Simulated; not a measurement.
## C₃H₂S, SMILES C=C=C=S: energies of removing a hydrogen, step by step

Computed with an electronic-structure code through its Python package.

Typed at the interpreter:
```pycon
>>> import dft as az
>>> config = {
...     "basis": "def2-TZVPP",
...     "xc": "r2scan0",
... }
>>> def single_point(molecule, charge=0, unpaired=0):
...     calc = (
...         molecule.calculation()
...         .basis(gaussian=config["basis"])
...         .functional(config["xc"])
...         .accuracy("medium")
...     )
...     if charge:
...         calc = calc.charge(charge)
...     if unpaired:
...         calc = calc.spin("collinear", total=unpaired)
...     return calc.run(threads=1, pin="off").report["free_energy_ev"]
...
>>> def without(molecule, index):
...     rest = az.Crystal.molecule()
...     for i, site in enumerate(molecule.cartesian_sites):
...         if i != index:
...             rest = rest.atom(site.symbol, site.position_ang)
...     return rest
...
>>> c3h2s = (
...     az.Crystal.molecule()
...     .atom("C", (0.3515, 1.0396, 0.2745))
...     .atom("C", (-0.0471, -0.1347, -0.035))
...     .atom("C", (-0.3965, -1.2548, -0.3223))
...     .atom("S", (-0.7693, -2.9291, -0.7228))
...     .atom("H", (0.1175, 1.4811, 1.2338))
...     .atom("H", (0.7859, 1.7339, -0.4744))
... )
>>> whole = single_point(c3h2s, 0)
>>> hydrogen = single_point(az.Crystal.molecule().atom("H", (0, 0, 0)), 0, 1)
>>> print(f"E(molecule) = {whole:.5f} eV, E(H) = {hydrogen:.5f} eV")
E(molecule) = -13973.66566 eV, E(H) = -13.60215 eV
>>> for index in [5]:
...     radical = single_point(without(c3h2s, index), 0, 1)
...     print(f"H{index}: homolysis {(radical + hydrogen - whole):.3f} eV")
...
H5: homolysis 4.336 eV
```

Notes:
- These settings explore the input space; basis and method may be short of convergence.
- The geometry is a force-field or estimated start, not a minimum of this method, and the basis set is short of its limit. All parts are taken at fixed geometry, without zero-point energy.
- The expectation value of S² is noticeably off S(S+1) in at least one run, so that state is spin-contaminated.
- It ran for 66 s on 1 thread of Arm Neoverse N1, on a shared host, peak memory 0.52 GiB.
